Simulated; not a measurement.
# NdN: what a guessed cell relaxes into, part 2 of 3

Aim: relax a trial structure of NdN and see where it ends.

DFT PBE, scalar-relativistic, plane waves, PAW; 4f electrons in the core of a trivalent norm-conserving potential. The steps go on from the part before.

## (4) Coarse relaxation, continued

The end of the coarse run is made exact in the group found at a tolerance of 0.06 Å and reduced to its primitive cell.

Contents of input.yaml:

```yaml
crystal:
  lattice:
    - [0.0, 3.1798133808, 3.1798133808]
    - [3.1798133808, 0.0, 3.1798133808]
    - [3.1798133808, 3.1798133808, 0.0]
  atoms:
    - { symbol: Nd, position: [0.0, 0.0, 0.0] }
    - { symbol: Nd, position: [0.25, 0.25, 0.25] }
    - { symbol: "N", position: [0.5, 0.5, 0.5] }
    - { symbol: "N", position: [0.75, 0.75, 0.75] }
basis:
  ecutwfc: 660
kpoints:
  mp_grid: { grid: [6, 6, 6] }
hamiltonian:
  xc: pbe
  pseudopotentials:
    kind: paw
    paw: { Nd: "pseudopotentials/pbe/nc/lanthanide_3plus/Nd.nc.paw" }
scf:
  occupations: { method: gaussian, width: 0.1 }
  lower_state_search: "off"
output:
  forces: true
  stress: true
  eigenvalues: true
relax:
  adjacent_minimum: "off"
  f_tol: 0.04
  max_steps: 70
  cell: { stress_tol: 0.4 }
```

The run is started by

```sh
$ dft run input.yaml --threads 1 --pin off --max-ram 2560MiB --backend cpu --events-out ev --progress --plain --runs-dir out
```

The program printed (excerpt; [...] marks lines left out):

```text
Warning: RAYON_NUM_THREADS=1 ignored (pool sized by the plan → 1); use --threads N
Nd: read from a norm-conserving record beside PAW files; such a site has no one-centre terms, and under a hybrid no exact exchange with its core (scaled_semilocal), whatever hamiltonian.pseudopotentials.frozen_core_exchange says
[...]
Pseudopotentials: kind: paw
Pseudopotential: Nd, nc, valence charge 11, recommended cutoff 653.07327 eV (normal), <dir>
[...]
  F+E_penalty+E_count = -2843.58524026 eV   max|allowed force component| = 3.701e-17 eV/Å   (the final SCF, on the basis selected at the relaxed cell)
  cell:  # Å, volume = 64.3035 Å³
    - [0.0, 3.1798133808, 3.1798133808]
    - [3.1798133808, 0.0, 3.1798133808]
    - [3.1798133808, 3.1798133808, 0.0]
  atoms:
    - { symbol: Nd, position: [0.0, 0.0, 0.0] }
    - { symbol: Nd, position: [0.25, 0.25, 0.25] }
    - { symbol: N, position: [0.5, 0.5, 0.5] }
    - { symbol: N, position: [0.7499999999999999, 0.7499999999999999, 0.7499999999999999] }
```

Wall time 21 s (1 thread of Intel Xeon at 2.50GHz (Skylake/Cascade Lake), shared host); peak memory 0.37 GiB.

Relaxation path:

```
step  energy from step 1 (eV/cell)  largest force component (eV/Å)  pressure (GPa)  volume (Å³)
   1                        0.0000                          0.0000            0.16        64.30
   2                        0.0000                          0.0000            0.16        64.30
```

Step 1 is the start. Step 2 repeats the geometry before it on a plane-wave basis chosen anew for that cell, so its energy need not be comparable with the rows above.

Lengths and angles in the start's conventional setting:

|  | before | after | change |
| --- | --- | --- | --- |
| a (Å) | 6.360 | 6.360 | 0.0 % |
| b (Å) | 6.360 | 6.360 | 0.0 % |
| c (Å) | 6.360 | 6.360 | 0.0 % |
| volume (Å³/atom) | 16.08 | 16.08 | 0.0 % |
| shortest distance (Å) | 2.754 | 2.754 | 0.0 % |
| space group (0.01 Å) | Fd-3m | Fd-3m | same |

The run keeps the 48 symmetry operations of the start, so it could not have lowered the symmetry.

## (5) Full relaxation

The end of the coarse run is made exact in the group found at a tolerance of 0.06 Å and reduced to its primitive cell.

Contents of input.yaml:

```yaml
crystal:
  lattice:
    - [0.0, 3.1798133808, 3.1798133808]
    - [3.1798133808, 0.0, 3.1798133808]
    - [3.1798133808, 3.1798133808, 0.0]
  atoms:
    - { symbol: Nd, position: [0.5, 0.5, 0.5] }
    - { symbol: Nd, position: [0.75, 0.75, 0.75] }
    - { symbol: "N", position: [0.0, 0.0, 0.0] }
    - { symbol: "N", position: [0.25, 0.25, 0.25] }
basis:
  ecutwfc: 660
kpoints:
  mp_grid: { grid: [12, 12, 12] }
hamiltonian:
  xc: pbe
  pseudopotentials:
    kind: paw
    paw: { Nd: "pseudopotentials/pbe/nc/lanthanide_3plus/Nd.nc.paw" }
scf:
  occupations: { method: gaussian, width: 0.1 }
output:
  forces: true
  stress: true
  eigenvalues: true
  write_density: true
  write_potential: true
  elf: true
  volumetric_format: npy
relax:
  adjacent_minimum: "off"
  f_tol: 0.01
  max_steps: 80
  cell: { stress_tol: 0.05 }
```

The run is started by

```sh
$ dft run input.yaml --threads 1 --pin off --max-ram 2560MiB --backend cpu --events-out ev --progress --plain --runs-dir out
```

The program printed:

```text
Warning: RAYON_NUM_THREADS=1 ignored (pool sized by the plan → 1); use --threads N
Nd: read from a norm-conserving record beside PAW files; such a site has no one-centre terms, and under a hybrid no exact exchange with its core (scaled_semilocal), whatever hamiltonian.pseudopotentials.frozen_core_exchange says
[... 9 set-up lines as earlier in the session ...]
Crystal: 4 atoms, lattice volume = 64.304 Å³
Basis set: ecut = 660 eV, 2445 PW (Γ), exchange–correlation on 80×80×80 points (8 copies of the dense FFT grid, shifted against one another)
Bands: 20, of which v1, the nominal top of the filled ones, is band 16 counted from 1 (15 counted from 0)
[... 1 set-up line as earlier in the session ...]
Space group: Fd-3m (ITA 227), of the structure as read, at distance tolerance 4.0e-5 Å
k-points: 72 of 1728
[... 7 set-up lines as earlier in the session ...]
SCF iter   1: F=—  HF=-2846.332056 eV  |F-HF|=—  |Δ(HF+E_count)|=         —  Δρ=1.50e-1  dr2=2.51e1  ethr=3.10e-3  ⟨swp⟩=4.9  Hψ=6165  notcnv=0
preconditioner: auto → Kerker (q_TF=auto, 2.429 Å⁻¹)  [metal: Δε(μ)=0.002 eV  Ē_g=12.754 eV  σ=0.100 eV  W_gap=0.01  n_scr=14 (ndim 8)  ℏωp=24.5 eV  f_vac=0.000  D(μ)=2.72/eV (n_scr^D=14)]
SCF iter   2: F=—  HF=-2843.551350 eV  |F-HF|=—  |Δ(HF+E_count)|=    2.78e0  Δρ=1.69e-2  dr2=1.24e-1  ethr=3.10e-3  ⟨swp⟩=3.0  Hψ=3122  notcnv=0  defer=2
SCF iter   3: F=—  HF=-2843.577307 eV  |F-HF|=—  |Δ(HF+E_count)|=   2.60e-2  Δρ=8.46e-3  dr2=2.51e-2  ethr=3.89e-4  ⟨swp⟩=1.9  Hψ=1637  notcnv=0
SCF iter   4: F=—  HF=-2843.591976 eV  |F-HF|=—  |Δ(HF+E_count)|=   1.47e-2  Δρ=1.94e-3  dr2=1.26e-3  ethr=7.85e-5  ⟨swp⟩=2.8  Hψ=2291  notcnv=0
SCF iter   5: F=—  HF=-2843.592657 eV  |F-HF|=—  |Δ(HF+E_count)|=   6.81e-4  Δρ=2.86e-4  dr2=3.45e-5  ethr=3.94e-6  ⟨swp⟩=2.7  Hψ=2599  notcnv=0
SCF iter   6: F=—  HF=-2843.592675 eV  |F-HF|=—  |Δ(HF+E_count)|=   1.81e-5  Δρ=7.23e-5  dr2=2.47e-6  ethr=1.08e-7  ⟨swp⟩=2.5  Hψ=2091  notcnv=0
SCF iter   7: F=-2843.592675 eV  HF=-2843.592675 eV  |F-HF|=4.40e-8  |Δ(HF+E_count)|=   2.40e-7  Δρ=1.27e-5  dr2=9.31e-8  ethr=3.13e-10  ⟨swp⟩=8.6  Hψ=11833  notcnv=0
SCF 1 converged in 7 iterations: F = -2843.592675 eV  dr2 = 9.31e-8
relax step   1: F+E_penalty+E_count = -2843.59267468 eV  Δ(F+E_penalty+E_count) = +0.000e0 eV  max|allowed force component| = 2.429e-17 eV/Å  Δτ_max = 0.0000 Å  P = +0.196 GPa  Ω = 64.304 Å³  (7 SCF iters, dr2 threshold 1.00e-7 eV, accepted)
Crystal: 4 atoms, lattice volume = 64.623 Å³
[... 2 set-up lines as earlier in the session ...]
iter 1 solved again at ethr=8.66e-7 eV; its pass at ethr=3.10e-3 eV (dr2=2.77e-4 eV) is discarded
SCF iter   1: F=—  HF=-2843.592518 eV  |F-HF|=—  |Δ(HF+E_count)|=         —  Δρ=3.87e-4  dr2=1.74e-4  ethr=8.66e-7  ⟨swp⟩=2.0  Hψ=8291  notcnv=0
preconditioner: auto → Kerker (q_TF=auto, 2.427 Å⁻¹)  [metal: Δε(μ)=0.058 eV  Ē_g=12.727 eV  σ=0.100 eV  W_gap=0.31  n_scr=14 (ndim 8)  ℏωp=24.4 eV  f_vac=0.000  D(μ)=2.40/eV (n_scr^D=14)]
SCF iter   2: F=—  HF=-2843.592498 eV  |F-HF|=—  |Δ(HF+E_count)|=   2.01e-5  Δρ=1.69e-4  dr2=2.34e-5  ethr=5.43e-7  ⟨swp⟩=1.4  Hψ=1471  notcnv=0
SCF iter   3: F=—  HF=-2843.592491 eV  |F-HF|=—  |Δ(HF+E_count)|=   6.38e-6  Δρ=6.30e-5  dr2=2.06e-6  ethr=7.30e-8  ⟨swp⟩=2.2  Hψ=1807  notcnv=0
SCF iter   4: F=—  HF=-2843.592491 eV  |F-HF|=—  |Δ(HF+E_count)|=   8.29e-8  Δρ=2.22e-5  dr2=5.07e-7  ethr=6.44e-9  ⟨swp⟩=2.8  Hψ=2591  notcnv=0
iter 5 did not close the SCF: its close was put off for the readings that it lacked (scf_convergence_deferred on its scf_iter line)
SCF iter   5: F=-2843.592491 eV  HF=-2843.592491 eV  |F-HF|=6.69e-8  |Δ(HF+E_count)|=   2.89e-8  Δρ=9.92e-6  dr2=8.04e-8  ethr=1.58e-9  ⟨swp⟩=2.0  Hψ=1837  notcnv=0
SCF iter   6: F=-2843.592491 eV  HF=-2843.592491 eV  |F-HF|=1.85e-8  |Δ(HF+E_count)|=   6.75e-9  Δρ=4.85e-6  dr2=2.12e-8  ethr=2.51e-10  ⟨swp⟩=7.0  Hψ=9147  notcnv=0
SCF 2 converged in 6 iterations: F = -2843.592491 eV  dr2 = 2.12e-8
relax step   2: F+E_penalty+E_count = -2843.59249113 eV  Δ(F+E_penalty+E_count) = +1.836e-4 eV  max|allowed force component| = 3.469e-17 eV/Å  Δτ_max = 0.0000 Å  P = -0.361 GPa  Ω = 64.623 Å³  energy of the carried Pulay correction = -1.518e-5 eV  (6 SCF iters, dr2 threshold 9.61e-8 eV, rejected (line search))
Crystal: 4 atoms, lattice volume = 64.416 Å³
iter 1 solved again at ethr=3.65e-7 eV; its pass at ethr=3.10e-3 eV (dr2=1.17e-4 eV) is discarded
SCF iter   1: F=—  HF=-2843.592750 eV  |F-HF|=—  |Δ(HF+E_count)|=         —  Δρ=2.51e-4  dr2=7.56e-5  ethr=3.65e-7  ⟨swp⟩=2.0  Hψ=8299  notcnv=0
preconditioner: auto → Kerker (q_TF=auto, 2.428 Å⁻¹)  [metal: Δε(μ)=0.057 eV  Ē_g=12.737 eV  σ=0.100 eV  W_gap=0.31  n_scr=14 (ndim 8)  ℏωp=24.5 eV  f_vac=0.000  D(μ)=2.39/eV (n_scr^D=14)]
SCF iter   2: F=—  HF=-2843.592738 eV  |F-HF|=—  |Δ(HF+E_count)|=   1.25e-5  Δρ=1.09e-4  dr2=1.01e-5  ethr=2.36e-7  ⟨swp⟩=1.4  Hψ=1471  notcnv=0
SCF iter   3: F=—  HF=-2843.592737 eV  |F-HF|=—  |Δ(HF+E_count)|=   4.88e-7  Δρ=4.22e-5  dr2=9.24e-7  ethr=3.14e-8  ⟨swp⟩=2.1  Hψ=1778  notcnv=0
SCF iter   4: F=—  HF=-2843.592737 eV  |F-HF|=—  |Δ(HF+E_count)|=   4.90e-8  Δρ=1.52e-5  dr2=2.37e-7  ethr=2.89e-9  ⟨swp⟩=2.9  Hψ=2612  notcnv=0
SCF iter   5: F=—  HF=-2843.592737 eV  |F-HF|=—  |Δ(HF+E_count)|=   1.45e-8  Δρ=6.35e-6  dr2=3.26e-8  ethr=7.40e-10  ⟨swp⟩=2.0  Hψ=1833  notcnv=0
SCF iter   6: F=—  HF=-2843.592737 eV  |F-HF|=—  |Δ(HF+E_count)|=   2.66e-9  Δρ=3.02e-6  dr2=8.22e-9  ethr=1.02e-10  ⟨swp⟩=1.0  Hψ=1440  notcnv=0
SCF iter   7: F=—  HF=-2843.592737 eV  |F-HF|=—  |Δ(HF+E_count)|=  9.64e-10  Δρ=8.25e-7  dr2=5.50e-10  ethr=2.57e-11  ⟨swp⟩=1.8  Hψ=1629  notcnv=0
SCF iter   8: F=-2843.592737 eV  HF=-2843.592737 eV  |F-HF|=2.96e-11  |Δ(HF+E_count)|=  8.00e-11  Δρ=1.89e-7  dr2=3.32e-11  ethr=1.00e-12  ⟨swp⟩=5.1  Hψ=8131  notcnv=0
SCF 3 converged in 8 iterations: F = -2843.592737 eV  dr2 = 3.32e-11
relax step   3: F+E_penalty+E_count = -2843.59273718 eV  Δ(F+E_penalty+E_count) = -6.250e-5 eV  max|allowed force component| = 1.191e-16 eV/Å  Δτ_max = 0.0000 Å  P = -0.002 GPa  Ω = 64.416 Å³  energy of the carried Pulay correction = -5.331e-6 eV  (8 SCF iters, accepted)
[... 1 set-up line as earlier in the session ...]
iter 1 solved again at ethr=1.58e-7 eV; its pass at ethr=3.10e-3 eV (dr2=5.07e-5 eV) is discarded
SCF iter   1: F=—  HF=-2843.592746 eV  |F-HF|=—  |Δ(HF+E_count)|=         —  Δρ=1.34e-6  dr2=8.86e-10  ethr=1.58e-7  ⟨swp⟩=4.1  Hψ=10722  notcnv=0
eigensolver tolerance schedule: the retry pair's looser diagonalisation over-reported the residual by 57205.65 of it (diagonalisation noise at an unbounded share of the residual, at the tolerance the schedule requests for it); recorded, not acted on — ethr = c·dr2/N_el stays at c = 1.0e-1
preconditioner: auto → Kerker (q_TF=auto, 2.428 Å⁻¹)  [metal: Δε(μ)=0.057 eV  Ē_g=12.737 eV  σ=0.100 eV  W_gap=0.31  n_scr=14 (ndim 8)  ℏωp=24.5 eV  f_vac=0.000  D(μ)=2.40/eV (n_scr^D=14)]
SCF iter   2: F=—  HF=-2843.592742 eV  |F-HF|=—  |Δ(HF+E_count)|=   4.18e-6  Δρ=6.65e-7  dr2=1.34e-10  ethr=2.77e-12  ⟨swp⟩=4.1  Hψ=4383  notcnv=0
SCF iter   3: F=—  HF=-2843.592742 eV  |F-HF|=—  |Δ(HF+E_count)|=  2.64e-11  Δρ=4.68e-7  dr2=5.89e-11  ethr=1.00e-12  ⟨swp⟩=1.0  Hψ=1440  notcnv=0
iter 4 did not close the SCF: its close was put off for the readings that it lacked (scf_convergence_deferred on its scf_iter line)
SCF iter   4: F=-2843.592742 eV  HF=-2843.592742 eV  |F-HF|=4.55e-13  |Δ(HF+E_count)|=  3.46e-11  Δρ=4.03e-8  dr2=5.72e-13  ethr=1.00e-12  ⟨swp⟩=1.0  Hψ=1440  notcnv=0
iter 5 did not close the SCF: its close was put off for the readings that it lacked (scf_convergence_deferred on its scf_iter line)
SCF iter   5: F=-2843.592742 eV  HF=-2843.592742 eV  |F-HF|=0.00e0  |Δ(HF+E_count)|=  4.55e-13  Δρ=3.74e-8  dr2=5.66e-13  ethr=1.00e-12  ⟨swp⟩=1.0  Hψ=1440  notcnv=0
iter 6 did not close the SCF: its close was put off for the readings that it lacked (scf_convergence_deferred on its scf_iter line)
SCF iter   6: F=-2843.592742 eV  HF=-2843.592742 eV  |F-HF|=0.00e0  |Δ(HF+E_count)|=  4.55e-13  Δρ=9.95e-9  dr2=6.49e-14  ethr=1.00e-12  ⟨swp⟩=1.0  Hψ=1440  notcnv=0
iter 7 did not close the SCF: its close was put off for the readings that it lacked (scf_convergence_deferred on its scf_iter line)
SCF iter   7: F=-2843.592742 eV  HF=-2843.592742 eV  |F-HF|=9.09e-13  |Δ(HF+E_count)|=  9.09e-13  Δρ=8.41e-9  dr2=3.13e-14  ethr=1.00e-12  ⟨swp⟩=1.0  Hψ=1440  notcnv=0
SCF iter   8: F=-2843.592742 eV  HF=-2843.592742 eV  |F-HF|=0.00e0  |Δ(HF+E_count)|=  4.55e-13  Δρ=2.32e-9  dr2=4.12e-15  ethr=1.00e-12  ⟨swp⟩=3.0  Hψ=4889  notcnv=0
SCF 4 converged in 8 iterations: F = -2843.592742 eV  dr2 = 4.12e-15
relax step   4: F+E_penalty+E_count = -2843.59274212 eV  Δ(F+E_penalty+E_count) = -4.939e-6 eV  max|allowed force component| = 1.122e-16 eV/Å  Δτ_max = 0.0000 Å  P = -0.002 GPa  Ω = 64.416 Å³  stress off target by 1.59e-3 GPa  SCF on the basis re-selected at this cell (its energy is not comparable with the rows above)  (8 SCF iters)
basis re-selected at this cell: Δ(F+E_penalty+E_count) = -4.939e-6 eV, ΔP = -0.000 GPa vs the last step (what re-selecting the basis moved, of the pressure what is left beyond the Pulay correction that the steps carried, after the strain that the cell walked since its last selection, with what the two solves' SCF thresholds leave and, on support functions, any second-order correction that the steps lacked; it is no measure of the basis error at this ecutwfc). This SCF's stress stands 1.59e-3 GPa from its target on what of the cell is left free (relax.cell.stress_tol is 5.00e-2 GPa) and its largest allowed force component is 1.12e-16 eV/Å (relax.f_tol is 1.00e-2 eV/Å): within both
SCF converged after 8 iterations
Free energy (F): -2843.592742 eV
Harris-Foulkes:  -2843.592742 eV  (|F-HF|=0.00e0)
Internal energy: -2843.580767 eV  (E = F + TS)
E sigma→0 (E₀):  -2843.586754 eV
Entropy (-TS):   -0.011976 eV (-2.994 meV/atom)
Fermi energy:    13.562940 eV
--- Per-component energies (eV) ---
  E_band       = -25.477426
  E_kinetic    = 737.489866
  E_local      = -880.306102  (includes V_loc(G=0)·N_el)
  E_nonlocal   = 197.400951
  E_hartree    = 234.645705
  E_xc         = -630.460724
  E_vxc        = -514.406107  (∫ρ·V_xc dr)
  E_paw        = -251.755466  (= ΣΔE_a)
  E_vpaw       = -34.947450  (= ΣTr[D̂ρ^β])
  E_aug_tail   = 0.000007  (compensation charges beyond the density's cutoff)
  E_ewald      = -2250.595004
  E_smearing   = -0.011976  (= −TS)
  E_closure    = 0.000000  (closes the sum)
  Σ components = -2843.592742   (vs F -2843.592742, Δ=0.00e0)
--- Forces (eV/Å), atoms counted from 1 ---
  atom   1  Nd    -0.00000000     0.00000000     0.00000000
  atom   2  Nd    -0.00000000    -0.00000000    -0.00000000
  atom   3  N      0.00000000    -0.00000000    -0.00000000
  atom   4  N     -0.00000000     0.00000000     0.00000000
  max |Σ_I F_I| component: 4.63e-17 eV/Å
--- Stress (GPa, compression-positive) ---
       -0.001589       0.000000       0.000000
        0.000000      -0.001589      -0.000000
        0.000000       0.000000      -0.001589
  P = ⅓ Tr σ = -0.0016 GPa (-0.016 kbar)
--- Band table (eV; the first three rows and the last of 72) ---
  k-point 0: bands = ["-25.5023", "-23.9489", "-7.0892", "-7.0892", "-7.0892", "-4.9636", "-4.9636", "-4.9636", "0.2156", "2.5117", "10.6948", "10.6948", "10.6948", "12.5159", "12.5159", "12.6015", "12.6015", "12.6015", "16.9994", "17.2578"]
  k-point 1: bands = ["-25.4846", "-23.9713", "-7.1109", "-7.1109", "-7.0919", "-4.9671", "-4.9351", "-4.9351", "0.2860", "2.4690", "10.5501", "10.5501", "10.8420", "12.3435", "12.5807", "12.5807", "12.8105", "12.8105", "17.0607", "17.1898"]
  k-point 2: bands = ["-25.4333", "-24.0352", "-7.1675", "-7.1675", "-7.1060", "-4.9613", "-4.8599", "-4.8599", "0.4664", "2.3574", "10.2954", "10.2954", "11.0697", "12.0420", "12.5123", "12.5123", "13.5021", "13.5021", "16.6554", "17.0093"]
  k-point 71: bands = ["-24.7712", "-24.7712", "-7.7170", "-7.7170", "-5.9439", "-5.9439", "-4.2382", "-4.2382", "1.4124", "1.4124", "10.6361", "10.6361", "11.7697", "11.7697", "12.9179", "12.9179", "14.8473", "14.8473", "16.2504", "16.2504"]
--- Relaxed structure (3 steps of the walk, 2 accepted, 1 SCFs on fresh bases) ---
  F+E_penalty+E_count = -2843.59274212 eV   max|allowed force component| = 1.122e-16 eV/Å   (the final SCF, on the basis selected at the relaxed cell)
  cell:  # Å, volume = 64.4156 Å³
    - [1.2738430082238976e-35, 3.181659751819802, 3.181659751819802]
    - [3.181659751819802, 5.971139101049519e-35, 3.181659751819802]
    - [3.181659751819802, 3.181659751819802, -6.767290981189454e-36]
  atoms:
    - { symbol: Nd, position: [0.5, 0.5, 0.5] }
    - { symbol: Nd, position: [0.75, 0.75, 0.75] }
    - { symbol: N, position: [-3.4778930484762495e-35, 3.209756169455405e-35, 4.2349854127703986e-35] }
    - { symbol: N, position: [0.25, 0.25, 0.25] }
```

Run time: 2.4 min. Hardware: 1 thread of Intel Xeon at 2.50GHz (Skylake/Cascade Lake), shared host; peak memory 0.47 GiB.

Step by step:

```
step  energy from step 1 (eV/cell)  largest force component (eV/Å)  pressure (GPa)  volume (Å³)
   1                        0.0000                          0.0000            0.20        64.30
   2                        0.0002                          0.0000           -0.36        64.62
   3                       -0.0001                          0.0000            0.00        64.42
   4                       -0.0001                          0.0000            0.00        64.42
```

Step 1 is the start. Step 4 repeats the geometry before it on a plane-wave basis chosen anew for that cell, so its energy need not be comparable with the rows above. Step 2 was tried and not accepted.

Lengths and angles in the start's conventional setting:

|  | before | after | change |
| --- | --- | --- | --- |
| a (Å) | 6.360 | 6.363 | +0.1 % |
| b (Å) | 6.360 | 6.363 | +0.1 % |
| c (Å) | 6.360 | 6.363 | +0.1 % |
| volume (Å³/atom) | 16.08 | 16.10 | +0.2 % |
| shortest distance (Å) | 2.754 | 2.755 | +0.1 % |
| space group (0.01 Å) | Fd-3m | Fd-3m | same |

The run keeps the 48 symmetry operations of the start, so it could not have lowered the symmetry.

Axes a, b and c in the maps are those of this run's conventional cell (a, b, c = 6.363, 6.363, 6.363 Å).

Density in a lattice plane of the grid's cell (edges 6.36 and 6.36 Å, at 0.000 of the third edge), which holds Nd and N.

Ten even steps from ' ' (0.11 e/Å³) to '@' (3.48 e/Å³):
```
%%##--..        ..--++==::==++--..        ..--##
--::..            ..==++++++--..            ..::
                    ..::::::..                  
                                                
                                                
                                                
::::..                                      ..::
++++==..            ..::--::..            ..--++
::==++--..        ..--##%%##--..        ..--++==
  ..++==..        ..++@@@@@@++..        ..==++..
::==++--..        ..--##%%##--..        ..--++==
++++--..            ..::--::..            ..==++
::::..                                      ..::
                                                
                                                
                                                
                    ..::::::..                  
--::..            ..--++++++==..            ..::
%%##--..        ..--++==::==++--..        ..--##
@@@@++..        ..==++..  ..++==..        ..++@@
```
Columns run along the first of these edges and rows up along the second, over one cell in 24 and 20 even steps from the bottom left corner. Atoms in the plane (fractional): Nd at (0.00, 0.50), Nd at (0.50, 1.00), N at (0.00, 0.00), N at (0.50, 0.50).

ELF in the same plane.

Ten even steps from ' ' (0.01) to '@' (0.85):
```
++##@@%%**::....++@@@@++--++@@@@++....::**%%@@##
@@@@%%**--......--##@@@@@@@@@@##--......--**%%@@
%%##++--..........--++##%%##++--..........--++##
==--::................::::::................::--
................................................
::::................::--==--::................::
%%##++--..........--++##%%##++--..........--++##
@@@@@@##--......--**%%@@@@@@%%**--......--##@@@@
--++@@@@++....::**%%@@##++##@@%%**::....++@@@@++
  ..##@@**::..--##@@@@==  ==@@@@**--..::**@@##..
--++@@@@++....::**%%@@##++##@@%%**::....++@@@@++
@@@@@@##--......--**%%@@@@@@%%**--......--##@@@@
%%##++--..........--++##%%##++--..........--++##
::::................::--==--::................::
................................................
==--::................::::::................::--
%%##++--..........--++##%%##++--..........--++##
@@@@%%**--......--##@@@@@@@@@@##--......--**%%@@
++##@@%%**::....++@@@@++--++@@@@++....::**%%@@##
  ==@@@@**--..::**@@##..  ..##@@**::..--##@@@@==
```
Columns run along the first of these edges and rows up along the second, over one cell in 24 and 20 even steps from the bottom left corner. Atoms in the plane (fractional): Nd at (0.00, 0.50), Nd at (0.50, 1.00), N at (0.00, 0.00), N at (0.50, 0.50).

Both are smooth fields of the valence electrons: close to the nuclei they are not physical.

The highest ELF values outside the cores: 0.85 in the shell around N, 0.7 Å from N.

(Continued in part 3 of 3.)
